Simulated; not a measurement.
# Cu2HgGeSe4 (partly substituted structure): how the settings move a single-point run

Aim: see which settings change the result for Cu2HgGeSe4 (partly substituted structure), by how much, and at what cost.

Program: an electronic-structure code. Level of theory: reference: DFT PBEsol+U, plane waves, PAW, scalar-relativistic, collinear spin. These are calculated values, not measurements.

## 1. The starting structure

Symmetry: P1, No. 1, triclinic system. Conventional cell: a = 5.766 Å, b = 6.052 Å, c = 6.614 Å, α = 64.03°, β = 67.26°, γ = 88.88°. Around Se (site symmetry 1) lie 1 Ge at 2.43 Å and 2 Cu at 2.44 to 2.53 Å and 1 Hg at 2.59 Å. Se (site symmetry 1) has 2 Cu at 2.35 to 2.55 Å and 1 Ge at 2.45 Å and 1 Hg at 2.66 Å as nearest neighbours. Se (site symmetry 1) is surrounded by 2 Cu at 2.33 to 2.37 Å and 1 Hg at 2.52 Å and 1 Ge at 2.56 Å. Se (site symmetry 1) is surrounded by 1 Ge at 2.24 Å and 1 Hg at 2.53 Å and 2 Cu at 2.56 to 2.78 Å. Around Ge (site symmetry 1) lie 4 Se at 2.24 to 2.56 Å. Hg (site symmetry 1) has 4 Se at 2.52 to 2.66 Å as nearest neighbours. Cu (site symmetry 1) has 4 Se at 2.35 to 2.78 Å as nearest neighbours. Cu (site symmetry 1) has 4 Se at 2.33 to 2.56 Å as nearest neighbours.

Coordinates:

```xyz
8
Lattice="0.0562 5.7619 0.2028 6.0514 0.0562 0.0997 2.9580 2.7142 -5.2561" Properties=species:S:1:pos:R:3 pbc="T T T"
Se    4.4825    4.2976   -3.9183
Se    1.5548    4.2751   -1.2445
Se    7.4766    7.1196   -3.5918
Se    4.3634    1.6281   -1.2141
Ge    3.1145    2.9414    0.0976
Hg    5.9505    0.1412    0.0815
Cu    2.9420    5.6290   -2.5725
Cu    6.1117    2.8698   -2.6048
```

## 2. The reference run

input.yaml reads:

```yaml
crystal:
  lattice:
    - [0.056173, 5.76192, 0.202831]
    - [6.051356, 0.056173, 0.099731]
    - [2.957963, 2.714205, -5.256107]
  atoms:
    - { symbol: Se, position: [0.381001, 0.362264, 0.76705] }
    - { symbol: Se, position: [0.616915, 0.1227, 0.262908] }
    - { symbol: Se, position: [0.881466, 0.868626, 0.733857] }
    - { symbol: Se, position: [0.159668, 0.598107, 0.248496] }
    - { symbol: Ge, position: [0.500701, 0.504977, 0.010328] }
    - { symbol: Hg, position: [0.013227, 0.981434, 0.003626] }
    - { symbol: Cu, position: [0.728942, 0.224336, 0.521817] }
    - { symbol: Cu, position: [0.246069, 0.753812, 0.519366] }
kpoints:
  mp_grid: { grid: [4, 4, 4], shift: [0.0, 0.5, 0.0] }
magnetization:
  spin_polarized: true
scf:
  occupations: { method: fermi_dirac }
hamiltonian:
  pseudopotentials: { kind: paw }
  xc: pbesol
  hubbard:
    projectors: all-electron-ortho-atomic
    sites: [{ species: Cu, l: d, u_eff: 5.92 }]
    double_counting: amf
basis:
  ecutwfc: 420
output:
  forces: true
  stress: true
  eigenvalues: true
```

Run with:

```console
> dft run input.yaml --threads 1 --pin off --max-ram 2560MiB --backend cpu --events-out ev --progress --plain --runs-dir out
```

## 3. Variant: ecutwfc 550 eV

input.yaml: that of step 2 with these lines changed.

```diff
@@ -28,3 +28,3 @@
 basis:
-  ecutwfc: 420
+  ecutwfc: "550 eV"
 output:
```

## 4. Variant: n_extra_bands 2

input.yaml: that of step 2 with these lines changed.

```diff
@@ -20,2 +20,3 @@
   occupations: { method: fermi_dirac }
+  n_extra_bands: 2
 hamiltonian:
@@ -33 +34,5 @@
   eigenvalues: true
+  write_density: true
+  write_potential: true
+  elf: true
+  volumetric_format: npy
```

## 5. Changed: hubbard.sites [{species: Cu, l: d, u_eff: 8.0}], hubbard.double_counting fll, ecutrho_ratio 12, projectors left out

input.yaml: that of step 2 with these lines changed.

```diff
@@ -23,8 +23,6 @@
   xc: pbesol
-  hubbard:
-    projectors: all-electron-ortho-atomic
-    sites: [{ species: Cu, l: d, u_eff: 5.92 }]
-    double_counting: amf
+  hubbard: { sites: [{ species: Cu, l: d, u_eff: 8.0 }], double_counting: fll }
 basis:
   ecutwfc: 420
+  ecutrho_ratio: 12
 output:
```

## 6. Changed: mixing.algorithm anderson, mixing.beta 0.2

input.yaml: that of step 2 with these lines changed.

```diff
@@ -20,2 +20,3 @@
   occupations: { method: fermi_dirac }
+  mixing: { algorithm: anderson, beta: 0.2 }
 hamiltonian:
@@ -33 +34,5 @@
   eigenvalues: true
+  write_density: true
+  write_potential: true
+  elf: true
+  volumetric_format: npy
```

**Question.** What will these runs give? Wanted: for each run, ending; energy change; pressure; gap; force.

**Answer**, as computed:

```csv
run,ending,energy change,pressure (GPa),gap (eV),force (eV/Å),cycles,time
reference,converged,0,0.1,0.23,2.41,15,50 s
1: ecutwfc 550 eV,converged,-1.5 meV/atom,0.1,0.23,2.41,16,71 s
2: n_extra_bands 2,converged,0.0 meV/atom,0.1,0.23,2.41,16,52 s
"3: hubbard.sites [{species: Cu, l: d, u_eff: 8.0}], hubbard.double_counting fll, ecutrho_ratio 12, projectors left out",converged,+128.8 meV/atom (U changed: no physical gain or loss),0.5,0.53,2.09,15,53 s
"4: mixing.algorithm anderson, mixing.beta 0.2",converged,0.0 meV/atom,0.1,0.23,2.41,19,61 s
```

Times don't compare one to one where runs were asked for different outputs or read a saved state (see the inputs); cycles may leave out searches for a lower state.

Residual by cycle in the longest SCF loop of each run; runs are numbered as in the table. The quantity is the density residual dr2, in eV.

```csv
cycle,reference,run 1,run 2,run 3,run 4
1,4.24,4.26,4.25,5.35,4.24
3,1.32,1.27,1.04,0.442,2.55
4,0.555,0.555,0.617,0.471,0.627
6,1.14,1.21,0.895,0.126,0.0476
8,0.0169,0.0176,0.0159,0.00415,0.00292
9,0.00433,0.00457,0.00621,2.5e-4,0.00132
11,6.4e-5,6.5e-5,1.5e-4,2.3e-5,3.5e-4
12,5.3e-5,6.0e-5,8.4e-5,4.7e-6,2.6e-5
14,1.5e-6,6.6e-7,2.7e-6,1.1e-7,1.6e-5
16,-,2.7e-8,7.4e-8,-,7.7e-7
17,-,-,-,-,3.5e-7
19,-,-,-,-,7.1e-9
```

What this shows: Of the converged runs whose energies compare with the reference's, «ecutwfc 550 eV» moves the energy most (-1.5 meV/atom). A changed U is a change of model: its shifts are not errors of convergence. The gap of the reference lacks spin-orbit coupling, though the cell holds Hg.

The reference has limits of its own: spin-orbit coupling, which can shrink the gap with elements this heavy, is left out; the cell is far from equilibrium (forces up to 2.4 eV/Å), so its values aren't those of the relaxed material; the structure is made up and not relaxed.

Cost: 5 timed runs behind this (inputs of 8 atoms) needed 50 to 71 s of wall time each (median 53 s), on one thread of Intel Xeon 6975P-C (Granite Rapids). The hosts were shared with other jobs. The program was a development build.
